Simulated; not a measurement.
# ZrSi4Ru: what a guessed cell relaxes into, part 2 of 4

Where does this trial cell of ZrSi4Ru go when cell and atoms are let free?

DFT PBE, scalar-relativistic, plane waves, PAW. Earlier steps stand in the parts before.

## 4. Coarse relaxation, continued

The end of the coarse run is made exact in the group found at a tolerance of 0.06 Å and reduced to its primitive cell.

The input, input.yaml:

```yaml
crystal:
  lattice:
    - [4.1730795747, 0.0, 0.0]
    - [-2.0865397873, 3.6139929237, 0.0]
    - [0.0, 0.0, 5.9211448895]
  atoms:
    - { symbol: Zr, position: [0.0, 0.0, 0.5] }
    - { symbol: Si, position: [0.3333333333, 0.6666666667, 0.7918205081] }
    - { symbol: Si, position: [0.3333333333, 0.6666666667, 0.2081794919] }
    - { symbol: Si, position: [0.6666666667, 0.3333333333, 0.2081794919] }
    - { symbol: Si, position: [0.6666666667, 0.3333333333, 0.7918205081] }
    - { symbol: Ru, position: [0.0, 0.0, 0.0] }
basis:
  ecutwfc: 420
kpoints:
  mp_grid: { grid: [6, 6, 4] }
hamiltonian:
  xc: pbe
scf:
  occupations: { method: gaussian, width: 0.1 }
  lower_state_search: "off"
output:
  forces: true
  stress: true
  eigenvalues: true
relax:
  adjacent_minimum: "off"
  f_tol: 0.04
  max_steps: 70
  cell: { stress_tol: 0.4 }
```

Command:

```sh
$ dft run input.yaml --threads 1 --pin off --max-ram 2560MiB --backend cpu --events-out ev --progress --plain --runs-dir out
```

Standard output:

```text
Warning: RAYON_NUM_THREADS=1 ignored (pool sized by the plan → 1); use --threads N
Engine: dft, aarch64-unknown-linux-gnu
Pseudopotentials: kind: paw
Pseudopotential: Zr, paw, valence charge 12, recommended cutoff 420 eV (normal), Zr.paw
Pseudopotential: Si, paw, valence charge 4, recommended cutoff 420 eV (normal), Si.paw
Pseudopotential: Ru, paw, valence charge 16, recommended cutoff 420 eV (normal), Ru.paw
Functional definition: PBE
  parameter kappa = 0.804
  parameter beta = 0.06672455060314922
  exchange = pbe_x(kappa = kappa, mu = beta*pi^2/3)
  correlation = pbe_c(beta = beta)
Crystal: 6 atoms, lattice volume = 89.300 Å³
Basis set: ecut = 420 eV, 1693 PW (Γ), exchange–correlation on 60×60×80 points (8 copies of the dense FFT grid, shifted against one another)
Bands: 28, of which v1, the nominal top of the filled ones, is band 22 counted from 1 (21 counted from 0)
Symmetry: 24 space group operations
Space group: P6/mmm (ITA 191), of the structure as read, at distance tolerance 4.5e-5 Å
k-points: 21 of 144
Non-local potential: Zr, projectors of the file, l = 0: 3, l = 1: 2, l = 2: 2, l = 3: 2
Non-local potential: Si, projectors of the file, l = 0: 2, l = 1: 2, l = 2: 2
Non-local potential: Ru, projectors of the file, l = 0: 3, l = 1: 2, l = 2: 2, l = 3: 1
PAW form: soft (Blöchl's): semilocal exchange-correlation on the pseudo side does not see the compensation charge
PAW one-centre angular grid: Zr, 590 points (default); XC on 64 Gauss nodes
PAW one-centre angular grid: Si, 110 points (default); XC on 64 Gauss nodes
PAW one-centre angular grid: Ru, 590 points (default); XC on 64 Gauss nodes
Initial density: superposition of atomic densities (neutral atoms: chi_scale 0, normalization atom), corrected by the library's trained network
Initial wavefunctions: pseudopotential atomic-orbital guess
Functional: x = pbe(κ = 0.804, μ = 0.2195149727645171), c = pbe(β = 0.06672455060314922)
SCF iter   1: F=—  HF=-12606.839534 eV  |F-HF|=—  |Δ(HF+E_count)|=         —  Δρ=1.51e-2  dr2=7.91e-1  ethr=1.77e-3  ⟨swp⟩=6.2  Hψ=2613  notcnv=0
preconditioner: auto → Resta (q_TF=auto, 2.425 Å⁻¹)  ε∞=10.9  [insulator: Δε(μ)=0.193 eV  Ē_g=6.623 eV  σ=0.100 eV  W_gap=0.78  n_scr=22 (ndim 8)  ℏωp=20.8 eV  f_vac=0.000  D(μ)=1.33/eV (n_scr^D=2)  ε∞_Penn≈10.9]
SCF iter   2: F=—  HF=-12606.767733 eV  |F-HF|=—  |Δ(HF+E_count)|=   7.18e-2  Δρ=6.17e-3  dr2=1.51e-1  ethr=1.77e-3  ⟨swp⟩=1.1  Hψ=759  notcnv=0
SCF iter   3: F=—  HF=-12606.749606 eV  |F-HF|=—  |Δ(HF+E_count)|=   1.81e-2  Δρ=1.05e-3  dr2=1.44e-3  ethr=3.44e-4  ⟨swp⟩=2.1  Hψ=796  notcnv=0  defer=7
SCF iter   4: F=—  HF=-12606.749421 eV  |F-HF|=—  |Δ(HF+E_count)|=   1.85e-4  Δρ=3.28e-4  dr2=1.45e-4  ethr=3.27e-6  ⟨swp⟩=2.1  Hψ=820  notcnv=0  defer=7
SCF iter   5: F=—  HF=-12606.749392 eV  |F-HF|=—  |Δ(HF+E_count)|=   2.92e-5  Δρ=6.45e-5  dr2=7.05e-6  ethr=3.30e-7  ⟨swp⟩=2.4  Hψ=908  notcnv=0  defer=7
SCF iter   6: F=—  HF=-12606.749392 eV  |F-HF|=—  |Δ(HF+E_count)|=   2.10e-7  Δρ=1.08e-5  dr2=1.23e-7  ethr=1.60e-8  ⟨swp⟩=2.6  Hψ=911  notcnv=0  defer=21
SCF iter   7: F=-12606.749392 eV  HF=-12606.749392 eV  |F-HF|=5.88e-9  |Δ(HF+E_count)|=   1.05e-8  Δρ=1.91e-6  dr2=7.56e-9  ethr=2.27e-10  ⟨swp⟩=8.0  Hψ=2407  notcnv=0
SCF 1 converged in 7 iterations: F = -12606.749392 eV  dr2 = 7.56e-9
relax step   1: F+E_penalty+E_count = -12606.74939170 eV  Δ(F+E_penalty+E_count) = +0.000e0 eV  max|allowed force component| = 8.278e-2 eV/Å  Δτ_max = 0.0000 Å  P = +0.517 GPa  Ω = 89.300 Å³  (7 SCF iters, dr2 threshold 1.00e-7 eV, accepted)
Crystal: 6 atoms, lattice volume = 90.711 Å³
Basis set: ecut = 420 eV, 1731 PW (Γ), exchange–correlation on 60×60×80 points (8 copies of the dense FFT grid, shifted against one another)
Initial density: handed on by an earlier stage of this run
Initial wavefunctions: those handed on with the density
iter 1 solved again at ethr=1.01e-4 eV; its pass at ethr=3.10e-3 eV (dr2=4.42e-2 eV) is discarded
SCF iter   1: F=—  HF=-12606.755174 eV  |F-HF|=—  |Δ(HF+E_count)|=         —  Δρ=4.10e-3  dr2=4.46e-2  ethr=1.01e-4  ⟨swp⟩=1.1  Hψ=3275  notcnv=0
preconditioner: auto → Resta (q_TF=auto, 2.418 Å⁻¹)  ε∞=11.2  [insulator: Δε(μ)=0.180 eV  Ē_g=6.475 eV  σ=0.100 eV  W_gap=0.71  n_scr=22 (ndim 8)  ℏωp=20.6 eV  f_vac=0.000  D(μ)=1.04/eV (n_scr^D=2)  ε∞_Penn≈11.2]
SCF iter   2: F=—  HF=-12606.751078 eV  |F-HF|=—  |Δ(HF+E_count)|=   4.10e-3  Δρ=1.77e-3  dr2=8.26e-3  ethr=1.01e-4  ⟨swp⟩=1.1  Hψ=601  notcnv=0
SCF iter   3: F=—  HF=-12606.749921 eV  |F-HF|=—  |Δ(HF+E_count)|=   1.16e-3  Δρ=3.10e-4  dr2=1.14e-4  ethr=1.88e-5  ⟨swp⟩=1.8  Hψ=629  notcnv=0
SCF iter   4: F=—  HF=-12606.749922 eV  |F-HF|=—  |Δ(HF+E_count)|=   6.85e-7  Δρ=7.85e-5  dr2=7.03e-6  ethr=2.59e-7  ⟨swp⟩=2.0  Hψ=1032  notcnv=0
iter 5 did not close the SCF: its close was put off for the readings that it lacked (scf_convergence_deferred on its scf_iter line)
SCF iter   5: F=-12606.749921 eV  HF=-12606.749921 eV  |F-HF|=5.44e-8  |Δ(HF+E_count)|=   8.33e-7  Δρ=1.30e-5  dr2=1.33e-7  ethr=1.60e-8  ⟨swp⟩=2.1  Hψ=771  notcnv=0
SCF iter   6: F=-12606.749921 eV  HF=-12606.749921 eV  |F-HF|=1.25e-9  |Δ(HF+E_count)|=   1.47e-8  Δρ=2.26e-6  dr2=5.13e-9  ethr=3.02e-10  ⟨swp⟩=2.8  Hψ=2345  notcnv=0
SCF 2 converged in 6 iterations: F = -12606.749921 eV  dr2 = 5.13e-9
relax step   2: F+E_penalty+E_count = -12606.74992124 eV  Δ(F+E_penalty+E_count) = -5.295e-4 eV  max|allowed force component| = 1.775e-1 eV/Å  Δτ_max = 0.0166 Å  P = -1.448 GPa  Ω = 90.711 Å³  energy of the carried Pulay correction = -3.245e-4 eV  (6 SCF iters, dr2 threshold 6.00e-7 eV, accepted)
Crystal: 6 atoms, lattice volume = 89.792 Å³
iter 1 solved again at ethr=8.00e-5 eV; its pass at ethr=3.10e-3 eV (dr2=3.52e-2 eV) is discarded
SCF iter   1: F=—  HF=-12606.764505 eV  |F-HF|=—  |Δ(HF+E_count)|=         —  Δρ=3.17e-3  dr2=3.57e-2  ethr=8.00e-5  ⟨swp⟩=1.0  Hψ=2510  notcnv=0
preconditioner: auto → Resta (q_TF=auto, 2.422 Å⁻¹)  ε∞=11.3  [insulator: Δε(μ)=0.142 eV  Ē_g=6.465 eV  σ=0.100 eV  W_gap=0.60  n_scr=22 (ndim 8)  ℏωp=20.7 eV  f_vac=0.000  D(μ)=1.52/eV (n_scr^D=8)  ε∞_Penn≈11.3]
SCF iter   2: F=—  HF=-12606.761639 eV  |F-HF|=—  |Δ(HF+E_count)|=   2.87e-3  Δρ=1.37e-3  dr2=7.90e-3  ethr=8.00e-5  ⟨swp⟩=1.0  Hψ=588  notcnv=0
SCF iter   3: F=—  HF=-12606.760724 eV  |F-HF|=—  |Δ(HF+E_count)|=   9.15e-4  Δρ=1.57e-4  dr2=3.77e-5  ethr=1.79e-5  ⟨swp⟩=1.9  Hψ=678  notcnv=0
SCF iter   4: F=—  HF=-12606.760708 eV  |F-HF|=—  |Δ(HF+E_count)|=   1.59e-5  Δρ=5.22e-5  dr2=2.65e-6  ethr=8.56e-8  ⟨swp⟩=2.1  Hψ=1044  notcnv=0
iter 5 did not close the SCF: its close was put off for the readings that it lacked (scf_convergence_deferred on its scf_iter line)
SCF iter   5: F=-12606.760707 eV  HF=-12606.760708 eV  |F-HF|=2.00e-7  |Δ(HF+E_count)|=   3.69e-7  Δρ=1.26e-5  dr2=2.30e-7  ethr=6.03e-9  ⟨swp⟩=2.0  Hψ=843  notcnv=0
SCF iter   6: F=-12606.760708 eV  HF=-12606.760708 eV  |F-HF|=1.05e-8  |Δ(HF+E_count)|=   5.12e-8  Δρ=2.49e-6  dr2=1.33e-8  ethr=5.24e-10  ⟨swp⟩=2.8  Hψ=2200  notcnv=0
SCF 3 converged in 6 iterations: F = -12606.760708 eV  dr2 = 1.33e-8
relax step   3: F+E_penalty+E_count = -12606.76070753 eV  Δ(F+E_penalty+E_count) = -1.079e-2 eV  max|allowed force component| = 2.854e-2 eV/Å  Δτ_max = 0.0179 Å  P = -0.415 GPa  Ω = 89.792 Å³  energy of the carried Pulay correction = -1.138e-4 eV  (6 SCF iters, dr2 threshold 6.00e-7 eV, accepted)
Crystal: 6 atoms, lattice volume = 89.558 Å³
iter 1 solved again at ethr=1.04e-6 eV; its pass at ethr=3.10e-3 eV (dr2=4.56e-4 eV) is discarded
SCF iter   1: F=—  HF=-12606.761228 eV  |F-HF|=—  |Δ(HF+E_count)|=         —  Δρ=5.13e-4  dr2=4.77e-4  ethr=1.04e-6  ⟨swp⟩=2.6  Hψ=2836  notcnv=0
preconditioner: auto → Resta (q_TF=auto, 2.424 Å⁻¹)  ε∞=11.2  [insulator: Δε(μ)=0.194 eV  Ē_g=6.504 eV  σ=0.100 eV  W_gap=0.74  n_scr=22 (ndim 8)  ℏωp=20.8 eV  f_vac=0.000  D(μ)=1.24/eV (n_scr^D=2)  ε∞_Penn≈11.2]
SCF iter   2: F=—  HF=-12606.761156 eV  |F-HF|=—  |Δ(HF+E_count)|=   7.14e-5  Δρ=1.74e-4  dr2=5.78e-5  ethr=1.04e-6  ⟨swp⟩=1.6  Hψ=609  notcnv=0
SCF iter   3: F=—  HF=-12606.761148 eV  |F-HF|=—  |Δ(HF+E_count)|=   8.28e-6  Δρ=4.16e-5  dr2=2.17e-6  ethr=1.31e-7  ⟨swp⟩=1.8  Hψ=644  notcnv=0
iter 4 did not close the SCF: its close was put off for the readings that it lacked (scf_convergence_deferred on its scf_iter line)
SCF iter   4: F=-12606.761148 eV  HF=-12606.761148 eV  |F-HF|=2.52e-8  |Δ(HF+E_count)|=   2.78e-7  Δρ=7.23e-6  dr2=4.13e-8  ethr=4.93e-9  ⟨swp⟩=2.2  Hψ=827  notcnv=0
iter 5 did not close the SCF: its close was put off for the readings that it lacked (scf_convergence_deferred on its scf_iter line)
SCF iter   5: F=-12606.761148 eV  HF=-12606.761148 eV  |F-HF|=4.07e-9  |Δ(HF+E_count)|=   4.32e-9  Δρ=2.00e-6  dr2=4.74e-9  ethr=9.39e-11  ⟨swp⟩=2.0  Hψ=1053  notcnv=0
SCF iter   6: F=-12606.761148 eV  HF=-12606.761148 eV  |F-HF|=6.91e-11  |Δ(HF+E_count)|=  5.60e-10  Δρ=3.17e-7  dr2=9.77e-11  ethr=1.08e-11  ⟨swp⟩=1.0  Hψ=1388  notcnv=0
SCF 4 converged in 6 iterations: F = -12606.761148 eV  dr2 = 9.77e-11
relax step   4: F+E_penalty+E_count = -12606.76114783 eV  Δ(F+E_penalty+E_count) = -4.403e-4 eV  max|allowed force component| = 2.003e-3 eV/Å  Δτ_max = 0.0017 Å  P = +0.034 GPa  Ω = 89.558 Å³  energy of the carried Pulay correction = -5.967e-5 eV  (6 SCF iters, dr2 threshold 4.94e-7 eV, accepted)
Basis set: ecut = 420 eV, 1731 PW (Γ), exchange–correlation on 60×60×90 points (8 copies of the dense FFT grid, shifted against one another)
Initial wavefunctions: pseudopotential atomic-orbital guess (no wavefunctions were taken with the density)
iter 1 solved again at ethr=9.07e-7 eV; its pass at ethr=3.10e-3 eV (dr2=3.99e-4 eV) is discarded
SCF iter   1: F=—  HF=-12606.761271 eV  |F-HF|=—  |Δ(HF+E_count)|=         —  Δρ=2.61e-5  dr2=5.05e-8  ethr=9.07e-7  ⟨swp⟩=3.0  Hψ=4057  notcnv=0
eigensolver tolerance schedule: the retry pair's looser diagonalisation over-reported the residual by 7897.20 of it (diagonalisation noise at an unbounded share of the residual, at the tolerance the schedule requests for it); recorded, not acted on — ethr = c·dr2/N_el stays at c = 1.0e-1
preconditioner: auto → Resta (q_TF=auto, 2.424 Å⁻¹)  ε∞=11.2  [insulator: Δε(μ)=0.198 eV  Ē_g=6.504 eV  σ=0.100 eV  W_gap=0.75  n_scr=22 (ndim 8)  ℏωp=20.8 eV  f_vac=0.000  D(μ)=1.22/eV (n_scr^D=2)  ε∞_Penn≈11.2]
SCF iter   2: F=—  HF=-12606.761196 eV  |F-HF|=—  |Δ(HF+E_count)|=   7.58e-5  Δρ=1.29e-5  dr2=1.11e-8  ethr=1.15e-10  ⟨swp⟩=2.9  Hψ=1215  notcnv=0
iter 3 did not close the SCF: its close was put off for the readings that it lacked (scf_convergence_deferred on its scf_iter line)
SCF iter   3: F=-12606.761196 eV  HF=-12606.761196 eV  |F-HF|=2.19e-9  |Δ(HF+E_count)|=   2.27e-7  Δρ=1.43e-6  dr2=3.94e-10  ethr=2.52e-11  ⟨swp⟩=2.0  Hψ=963  notcnv=0
iter 4 did not close the SCF: its close was put off for the readings that it lacked (scf_convergence_deferred on its scf_iter line)
SCF iter   4: F=-12606.761196 eV  HF=-12606.761196 eV  |F-HF|=1.09e-10  |Δ(HF+E_count)|=   2.26e-9  Δρ=3.60e-7  dr2=2.21e-11  ethr=1.00e-12  ⟨swp⟩=2.4  Hψ=936  notcnv=0
iter 5 did not close the SCF: its close was put off for the readings that it lacked (scf_convergence_deferred on its scf_iter line)
SCF iter   5: F=-12606.761196 eV  HF=-12606.761196 eV  |F-HF|=1.82e-12  |Δ(HF+E_count)|=  1.16e-10  Δρ=3.18e-8  dr2=6.98e-13  ethr=1.00e-12  ⟨swp⟩=1.0  Hψ=588  notcnv=0
iter 6 did not close the SCF: its close was put off for the readings that it lacked (scf_convergence_deferred on its scf_iter line)
SCF iter   6: F=-12606.761196 eV  HF=-12606.761196 eV  |F-HF|=0.00e0  |Δ(HF+E_count)|=    0.00e0  Δρ=7.29e-9  dr2=6.47e-14  ethr=1.00e-12  ⟨swp⟩=1.0  Hψ=588  notcnv=0
SCF iter   7: F=-12606.761196 eV  HF=-12606.761196 eV  |F-HF|=1.82e-12  |Δ(HF+E_count)|=  3.64e-12  Δρ=1.15e-9  dr2=9.38e-16  ethr=1.00e-12  ⟨swp⟩=1.2  Hψ=1308  notcnv=0
SCF 5 converged in 7 iterations: F = -12606.761196 eV  dr2 = 9.38e-16
relax step   5: F+E_penalty+E_count = -12606.76119578 eV  Δ(F+E_penalty+E_count) = -4.795e-5 eV  max|allowed force component| = 2.052e-3 eV/Å  Δτ_max = 0.0000 Å  P = +0.035 GPa  Ω = 89.558 Å³  stress off target by 7.61e-2 GPa  SCF on the basis re-selected at this cell (its energy is not comparable with the rows above)  (7 SCF iters)
basis re-selected at this cell: Δ(F+E_penalty+E_count) = -4.795e-5 eV, ΔP = +0.001 GPa vs the last step (what re-selecting the basis moved, of the pressure what is left beyond the Pulay correction that the steps carried, after the strain that the cell walked since its last selection, with what the two solves' SCF thresholds leave and, on support functions, any second-order correction that the steps lacked; it is no measure of the basis error at this ecutwfc). The dense FFT grid was sized anew with the basis: this SCF ran on 30×30×45 points, the steps before it on 30×30×40, so part of this shift can come from that change (see relax.cell in the input reference). This SCF's stress stands 7.61e-2 GPa from its target on what of the cell is left free (relax.cell.stress_tol is 4.00e-1 GPa) and its largest allowed force component is 2.05e-3 eV/Å (relax.f_tol is 4.00e-2 eV/Å): within both
SCF converged after 7 iterations
Free energy (F): -12606.761196 eV
Harris-Foulkes:  -12606.761196 eV  (|F-HF|=1.82e-12)
Internal energy: -12606.755075 eV  (E = F + TS)
E sigma→0 (E₀):  -12606.758135 eV
Entropy (-TS):   -0.006121 eV (-1.020 meV/atom)
Fermi energy:    14.605817 eV
--- Per-component energies (eV) ---
  E_band       = -167.308391
  E_kinetic    = 1022.309458
  E_local      = -2897.800655  (includes V_loc(G=0)·N_el)
  E_nonlocal   = 525.404937
  E_hartree    = 1060.588379
  E_xc         = -579.480980
  E_vxc        = -626.035446  (∫ρ·V_xc dr)
  E_paw        = -8465.959323  (= ΣΔE_a)
  E_vpaw       = -312.363331  (= ΣTr[D̂ρ^β])
  E_aug_tail   = -0.000111  (compensation charges beyond the density's cutoff)
  E_ewald      = -3271.816779
  E_smearing   = -0.006121  (= −TS)
  E_closure    = -0.000000  (closes the sum)
  Σ components = -12606.761196   (vs F -12606.761196, Δ=0.00e0)
--- Forces (eV/Å), atoms counted from 1 ---
  atom   1  Zr    -0.00000000     0.00000000     0.00000000
  atom   2  Si    -0.00000000    -0.00000000    -0.00205177
  atom   3  Si    -0.00000000    -0.00000000     0.00205177
  atom   4  Si     0.00000000     0.00000000     0.00205177
  atom   5  Si     0.00000000     0.00000000    -0.00205177
  atom   6  Ru     0.00000000     0.00000000     0.00000000
  max |Σ_I F_I| component: 3.70e-17 eV/Å
--- Stress (GPa, compression-positive) ---
        0.014357       0.000000       0.000000
        0.000000       0.014357       0.000000
        0.000000       0.000000       0.076064
  P = ⅓ Tr σ = 0.0349 GPa (0.349 kbar)
--- Band table (eV; the first three rows and the last of 21) ---
  k-point 0: bands = ["-58.1222", "-35.2824", "-28.2477", "-28.2477", "-28.0450", "-13.3316", "-13.2994", "-13.2994", "0.8587", "4.2962", "7.0788", "8.5900", "8.5900", "10.5958", "10.5958", "10.6344", "11.2263", "12.4921", "12.4921", "12.8662", "12.8662", "14.0430", "14.0430", "15.2274", "15.2274", "15.2292", "15.3049", "16.6142"]
  k-point 1: bands = ["-58.1222", "-35.2826", "-28.2477", "-28.2477", "-28.0441", "-13.3371", "-13.2995", "-13.2995", "1.0290", "3.6341", "8.1169", "8.6891", "8.6891", "10.7403", "10.8016", "10.8016", "11.3464", "11.4792", "11.4792", "13.1010", "13.1010", "13.9208", "14.1492", "14.1492", "14.7876", "16.4200", "16.4200", "16.8340"]
  k-point 2: bands = ["-58.1222", "-35.2828", "-28.2477", "-28.2477", "-28.0431", "-13.3426", "-13.2996", "-13.2996", "1.2575", "3.0709", "8.8090", "8.8090", "9.3826", "10.8671", "10.9833", "10.9833", "11.0845", "11.1205", "11.1205", "12.3991", "12.3991", "13.3660", "13.8062", "15.1034", "15.1034", "16.0864", "16.4335", "16.4335"]
  k-point 20: bands = ["-58.1220", "-35.2792", "-28.2538", "-28.2538", "-28.0418", "-13.3478", "-13.3478", "-13.3259", "3.9466", "3.9466", "5.6611", "5.6611", "7.5562", "8.8806", "10.6991", "10.6991", "11.6937", "11.6937", "12.1736", "13.0542", "13.0542", "14.7908", "15.5961", "15.5961", "17.0401", "17.0401", "17.0617", "17.0617"]
--- Relaxed structure (4 steps of the walk, 4 accepted, 1 SCFs on fresh bases) ---
  F+E_penalty+E_count = -12606.76119578 eV   max|allowed force component| = 2.052e-3 eV/Å   (the final SCF, on the basis selected at the relaxed cell)
  cell:  # Å, volume = 89.5576 Å³
    - [4.150380873981632, -2.8710554999181654e-11, 4.513798298437718e-30]
    - [-2.075190436965952, 3.59433527226351, -5.650169342963369e-19]
    - [6.803489028716843e-34, -9.257204437327062e-19, 6.0033807617254205]
  atoms:
    - { symbol: Zr, position: [-8.425943506694157e-35, 1.4444474582904269e-34, 0.5000000000000001] }
    - { symbol: Si, position: [0.33333333333333337, 0.6666666666666667, 0.7918806107183638] }
    - { symbol: Si, position: [0.33333333333333337, 0.6666666666666667, 0.20811938928163662] }
    - { symbol: Si, position: [0.6666666666666666, 0.33333333333333337, 0.20811938928163662] }
    - { symbol: Si, position: [0.6666666666666666, 0.33333333333333337, 0.7918806107183638] }
    - { symbol: Ru, position: [-1.8217636535168475e-35, -5.486373849177062e-35, 6.103561573078693e-21] }
```

It took 17 s on 1 thread of Arm Neoverse V2, shared host; peak memory 0.39 GiB.

Relaxation path:

```csv
step,energy from step 1 (eV/cell),largest force component (eV/Å),pressure (GPa),volume (Å³)
1,0.0000,0.0828,0.52,89.30
2,-0.0005,0.1775,-1.45,90.71
3,-0.0113,0.0285,-0.41,89.79
4,-0.0118,0.0020,0.03,89.56
5,-0.0118,0.0021,0.03,89.56
```

Step 1 is the start. Step 5 repeats the geometry before it on a plane-wave basis chosen anew for that cell, so its energy need not be comparable with the rows above.

|  | before | after | change |
| --- | --- | --- | --- |
| a (Å) | 4.173 | 4.150 | -0.5 % |
| b (Å) | 4.173 | 4.150 | -0.5 % |
| c (Å) | 5.921 | 6.003 | +1.4 % |
| volume (Å³/atom) | 14.88 | 14.93 | +0.3 % |
| shortest distance (Å) | 2.409 | 2.396 | -0.5 % |
| space group (0.01 Å) | P6/mmm | P6/mmm | same |

Forces and stress were held to the start's 24 operations: a distortion of lower symmetry was not tested.

## 5. Spin check on a coarse mesh

The input, input.yaml:

```yaml
crystal:
  lattice:
    - [4.150380874, 0.0, 0.0]
    - [-2.075190437, 3.5943352722, 0.0]
    - [0.0, 0.0, 6.0033807617]
  atoms:
    - { symbol: Zr, position: [0.0, 0.0, 0.5], spin: 1.0 }
    - { symbol: Si, position: [0.3333333333, 0.6666666667, 0.7918806107] }
    - { symbol: Si, position: [0.3333333333, 0.6666666667, 0.2081193893] }
    - { symbol: Si, position: [0.6666666667, 0.3333333333, 0.2081193893] }
    - { symbol: Si, position: [0.6666666667, 0.3333333333, 0.7918806107] }
    - { symbol: Ru, position: [0.0, 0.0, 0.0], spin: 1.0 }
basis:
  ecutwfc: 420
kpoints:
  mp_grid: { grid: [6, 6, 4] }
hamiltonian:
  xc: pbe
scf:
  occupations: { method: gaussian, width: 0.1 }
  lower_state_search: "off"
output:
  forces: true
  stress: true
  eigenvalues: true
  populations: true
magnetization:
  spin_polarized: true
```

Command:

```sh
$ dft run input.yaml --threads 1 --pin off --max-ram 2560MiB --backend cpu --events-out ev --progress --plain --runs-dir out
```

Standard output, cut to the lines that bear on the results:

```text
[...]
SCF converged after 14 iterations
Magnetization: -0.0000 μB (22.0000 up, 22.0000 down)
Absolute magnetization: 0.0000 μB (∫|ρ↑−ρ↓|, with the PAW one-centre terms)
Spin contamination: 0.0000 ħ² per cell (⟨S²⟩ above its minimum at these occupations)
[...]
        0.000000       0.014366       0.000000
       -0.000000       0.000000       0.076068
  P = ⅓ Tr σ = 0.0349 GPa (0.349 kbar)
--- Band table (eV; the first three rows and the last of 42) ---
[...]
--- Löwdin populations: 6 sites ---
  site symbol       q [e]    m [muB]
     0     Zr     11.5289    -0.0000
     1     Si      3.9990     0.0000
     2     Si      3.9990     0.0000
     3     Si      3.9990     0.0000
     4     Si      3.9990     0.0000
     5     Ru     15.9731     0.0000
  spilling = 0.011409 (of n_electrons = 44.000000)
```

It took 12 s on 1 thread of Arm Neoverse V2, shared host; peak memory 0.41 GiB.

Per atom:

| atom | Löwdin electrons |
| --- | --- |
| Zr1 | 11.53 |
| Si2 | 4.00 |
| Si3 | 4.00 |
| Si4 | 4.00 |
| Si5 | 4.00 |
| Ru6 | 15.97 |

The Löwdin counts miss 0.50 of the 44 electrons, which the atomic orbitals do not span, so they are no charges.

The same cell is solved with trial moments on Ru and Zr. The largest site moment that stays is 0.00 μB and the cell's total 0.00 μB. The workflow keeps spin only above 0.25 μB on a site, so the next run goes without spin.

(Continued in part 3 of 4.)
